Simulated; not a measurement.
# ZrS2: the cost of one run

Method: DFT PBE+D3(BJ), scalar-relativistic, plane waves, PAW.

19 further runs of the same task are left out: 19 set aside as unsound or not needed. Runs told in other sessions of the task aren't counted.

## Step 1: The starting structure

Symmetry: P-6m2, No. 187, hexagonal system. Conventional cell: a = 3.542 Å, b = 3.542 Å, c = 32.000 Å, α = 90.00°, β = 90.00°, γ = 120.00°. Zr (site symmetry -6m2) is surrounded by 6 S at 2.58 Å. Around S (site symmetry 3m) lie 3 Zr at 2.58 Å.

Structure file:

```xyz
3
Lattice="3.5417 0.0000 0.0000 -1.7709 3.0672 0.0000 0.0000 0.0000 32.0000" Properties=species:S:1:pos:R:3 pbc="T T T"
Zr    0.0000    0.0000   16.0000
S     0.0000    2.0448   17.5757
S     0.0000    2.0448   14.4243
```

This sheet was relaxed beforehand with the same method; its gap on the mesh is 1.02 eV.

## Step 2: Setting up the map

Atoms count from 1 in the order of the input.

The lattice constant and the thickness of a sheet are varied, nothing relaxed.

First coordinate, lattice constant a of the sheet (both vectors scaled alike): 7 values from 3.365 to 3.719 Å. Second coordinate, thickness: height of S2 above S3, all heights scaled alike: 7 values from 2.947 to 3.356 Å.

Nothing else is relaxed. Points are written as (first, second).

## Step 3: The run at (3.365 Å, 2.947 Å)

The sheet is isolated along c: the input cuts the Coulomb interaction between periodic copies.

input.yaml reads:

```yaml
crystal:
  lattice:
    - [3.365, 0.0, 0.0]
    - [-1.6825, 2.9141754837, 0.0]
    - [0.0, 0.0, 32.0]
  atoms:
    - { symbol: Zr, position: [0.0, 0.0, 0.5] }
    - { symbol: S, position: [0.3333333333, 0.6666666667, 0.546046875] }
    - { symbol: S, position: [0.3333333333, 0.6666666667, 0.453953125] }
  periodic: [true, true, false]
basis:
  ecutwfc: 420
kpoints:
  mp_grid: { grid: [9, 9, 1] }
hamiltonian:
  xc: pbe
  pseudopotentials: { kind: paw, paw: { folder: soft_1 } }
  dispersion: d3bj
scf:
  occupations: { method: gaussian, width: 0.02 }
output:
  forces: true
  stress: true
  eigenvalues: true
```

Launch:

```
$ dft run input.yaml --threads 1 --pin off --max-ram 3072MiB --backend cpu --events-out ev --progress --plain --runs-dir out
```

**Question.** How long does this run take on 1 thread of AMD EPYC 7R43 (Zen 3), shared host, and how much memory does it need?

About 6.2 s, with a peak of 0.48 GiB.
